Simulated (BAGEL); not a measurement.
# GeHClF2 (SMILES [F][GeH]([F])[Cl]) at B3LYP/cc-pVDZ (density fitting with qzvpp-jkfit)

Aim: the energy change on altering one bond length of GeHClF2 at B3LYP/cc-pVDZ (density fitting with qzvpp-jkfit), from 2 runs. 

Program for the calculation: BAGEL 1.2.2.

3 further runs of the same task are left out: 3 that didn't finish.

### Step 1. The structure to begin with

GeHClF2 has 5 atoms, charge 0, and is taken as a singlet. SMILES: `[F][GeH]([F])[Cl]`. The shape is that of a PBE0-D4/def2-TZVP optimisation.

Bond lengths: F1–Ge2 1.713 Å, Ge2–F3 1.713 Å, Ge2–Cl4 2.109 Å, Ge2–H5 1.520 Å. Angles: F1–Ge2–F3 105.2°, F1–Ge2–Cl4 107.8°, F3–Ge2–Cl4 107.8°, F1–Ge2–H5 110.6°, F3–Ge2–H5 110.6°, Cl4–Ge2–H5 114.3°.

### Step 2. The energy at B3LYP/cc-pVDZ (density fitting with qzvpp-jkfit)

File job.json:

```json
{ "bagel" : [

{
  "title" : "molecule",
  "basis" : "cc-pvdz.json",
  "df_basis" : "qzvpp-jkfit",
  "angstrom" : true,
  "geometry" : [
    { "atom" : "F", "xyz" : [       1.537600,       0.699700,      -0.229900 ] },
    { "atom" : "Ge", "xyz" : [       0.016700,      -0.011800,       0.110900 ] },
    { "atom" : "F", "xyz" : [      -1.125600,       1.248800,      -0.092800 ] },
    { "atom" : "Cl", "xyz" : [      -0.360000,      -1.470300,      -1.365500 ] },
    { "atom" : "H", "xyz" : [      -0.018800,      -0.539900,       1.536000 ] }
  ]
},

{ "title" : "ks", "xc_func" : "b3lyp" },

{ "title" : "print", "file" : "orbitals.molden", "orbitals" : true }

]}
```

The basis set cc-pVDZ is read from a file made from the Basis Set Exchange's data (not shown).

Command:

```
$ BAGEL_NUM_THREADS=1 BAGEL job.json > job.out
```

Standard output:

```text
* using 1 threads per process

  ===============================================================
  ===============================================================

  *** Geometry ***

  { "atom" : "F", "xyz" : [      2.905643,      1.322241,     -0.434448 ] },
  { "atom" : "Ge", "xyz" : [      0.031558,     -0.022299,      0.209571 ] },
  { "atom" : "F", "xyz" : [     -2.127076,      2.359890,     -0.175367 ] },
  { "atom" : "Cl", "xyz" : [     -0.680301,     -2.778464,     -2.580421 ] },
  { "atom" : "H", "xyz" : [     -0.035527,     -1.020263,      2.902619 ] },

  Number of auxiliary basis functions:      566

  Since a DF basis is specified, we compute 2- and 3-index integrals:
    o Being stored without compression. Storage requirement is 0.028 GB

  Number of basis functions:       78
  Number of electrons      :       68

    * METHOD: MOLECULE                             0.32

  *** Kohn-Sham DFT ***

    * Removing 8165 points whose weight is below 1.00e-10
    * Grid points: 66365

  === Nuclear Repulsion ===
   400.0452952271

       - DIIS with orbital gradients will be used.

  === KS iteration (b3lyp / cc-pvdz.json) ===
      0      -2713.42116289          0.15153976           0.37
      1      -2657.72566828          0.20447645           0.31
      2      -2709.11982875          0.13634693           0.35
      3      -2732.45064246          0.06447144           0.35
      4      -2736.92067859          0.03262993           0.32
      5      -2737.41951660          0.01635480           0.34
      6      -2737.58685298          0.00710034           0.35
      7      -2737.61642480          0.00395558           0.33
      8      -2737.63149356          0.00036647           0.30
      9      -2737.63155508          0.00010402           0.35
     10      -2737.63156238          0.00001606           0.34
     11      -2737.63156246          0.00000829           0.29
     12      -2737.63156251          0.00000287           0.35
     13      -2737.63156252          0.00000065           0.35
     14      -2737.63156252          0.00000026           0.32
     15      -2737.63156252          0.00000005           0.35
     16      -2737.63156252          0.00000001           0.33
    * SCF iteration converged.

    * Permanent dipole moment:
           (    0.074280,     0.524248,    -0.657708) a.u.

    * METHOD: KS                                   5.95

    * METHOD: PRINT                                0.01

  ===============================================================
```

Wall time 6.6 s (1 thread of Arm Neoverse V2, shared host); peak memory 0.31 GiB.

### Step 3. The distorted shape at the same level

File input.json:

```json
{ "bagel" : [

{
  "title" : "molecule",
  "basis" : "cc-pvdz.json",
  "df_basis" : "qzvpp-jkfit",
  "angstrom" : "true",
  "geometry" : [
    { "atom" : "F", "xyz" : [       2.298049,       1.055450,      -0.400300 ] },
    { "atom" : "Ge", "xyz" : [       0.016700,      -0.011800,       0.110900 ] },
    { "atom" : "F", "xyz" : [      -1.125600,       1.248800,      -0.092800 ] },
    { "atom" : "Cl", "xyz" : [      -0.360000,      -1.470300,      -1.365500 ] },
    { "atom" : "H", "xyz" : [      -0.018800,      -0.539900,       1.536000 ] }
  ]
},

{ "title" : "ks", "xc_func" : "b3lyp" },

{ "title" : "print", "file" : "orbitals.molden", "orbitals" : "true" }

]}
```

The basis set cc-pVDZ is read from a file made from the Basis Set Exchange's data (not shown).

Command:

```
$ BAGEL_NUM_THREADS=1 BAGEL input.json > input.out
```

Standard output:

```text
* using 1 threads per process

  ===============================================================
  ===============================================================

  *** Geometry ***

  { "atom" : "F", "xyz" : [      4.342683,      1.994511,     -0.756457 ] },
  { "atom" : "Ge", "xyz" : [      0.031558,     -0.022299,      0.209571 ] },
  { "atom" : "F", "xyz" : [     -2.127076,      2.359890,     -0.175367 ] },
  { "atom" : "Cl", "xyz" : [     -0.680301,     -2.778464,     -2.580421 ] },
  { "atom" : "H", "xyz" : [     -0.035527,     -1.020263,      2.902619 ] },

  Number of auxiliary basis functions:      566

  Since a DF basis is specified, we compute 2- and 3-index integrals:
    o Being stored without compression. Storage requirement is 0.028 GB

  Number of basis functions:       78
  Number of electrons      :       68

    * METHOD: MOLECULE                             0.33

  *** Kohn-Sham DFT ***

    * Removing 7405 points whose weight is below 1.00e-10
    * Grid points: 67125

  === Nuclear Repulsion ===
   361.9277387246

       - DIIS with orbital gradients will be used.

  === KS iteration (b3lyp / cc-pvdz.json) ===
      0      -2693.09155352          0.10918055           0.37
      1      -2470.60096412          0.17443607           0.36
      2      -2691.70095732          0.11916257           0.34
      3      -2712.44733140          0.07503467           0.32
      4      -2707.07933241          0.08094576           0.36
      5      -2735.95887259          0.03739878           0.36
      6      -2737.38569759          0.01132409           0.30
      7      -2737.21286977          0.01832560           0.36
      8      -2737.48288930          0.00579055           0.36
      9      -2737.46386914          0.00853602           0.32
     10      -2737.51815586          0.00103878           0.36
     11      -2737.51893229          0.00036474           0.36
     12      -2737.51903697          0.00008181           0.33
     13      -2737.51904299          0.00003349           0.35
     14      -2737.51904385          0.00000609           0.36
     15      -2737.51904388          0.00000174           0.33
     16      -2737.51904388          0.00000043           0.33
     17      -2737.51904388          0.00000009           0.36
     18      -2737.51904388          0.00000005           0.34
     19      -2737.51904388          0.00000004           0.31
     20      -2737.51904388          0.00000001           0.36
    * SCF iteration converged.

    * Permanent dipole moment:
           (    1.131968,     1.096064,    -0.793718) a.u.

    * METHOD: KS                                   7.51

    * METHOD: PRINT                                0.01

  ===============================================================
```

It took 8.1 s on 1 thread of Arm Neoverse V2, shared host; peak memory 0.32 GiB.

### Step 4. What came out

At B3LYP/cc-pVDZ (density fitting with qzvpp-jkfit):

| quantity | value |
| --- | --- |
| first shape: total energy | -2737.63156 Eh |
| first shape: dipole moment | 2.15 D |
| first shape: HOMO energy | -9.55 eV |
| first shape: LUMO energy | -1.00 eV |
| first shape: HOMO–LUMO gap | 8.55 eV |
| distorted shape: total energy | -2737.51904 Eh |
| distorted shape: dipole moment | 4.48 D |
| distorted shape: HOMO energy | -8.15 eV |
| distorted shape: LUMO energy | -4.13 eV |
| distorted shape: HOMO–LUMO gap | 4.03 eV |
| energy change with the F1–Ge2 bond stretched from 1.713 to 2.570 Å | 3.062 eV |

With the F1–Ge2 bond stretched from 1.713 to 2.570 Å the energy rises by 3.06 eV (71 kcal/mol). The first shape isn't relaxed at this level, so the change isn't measured from a minimum.
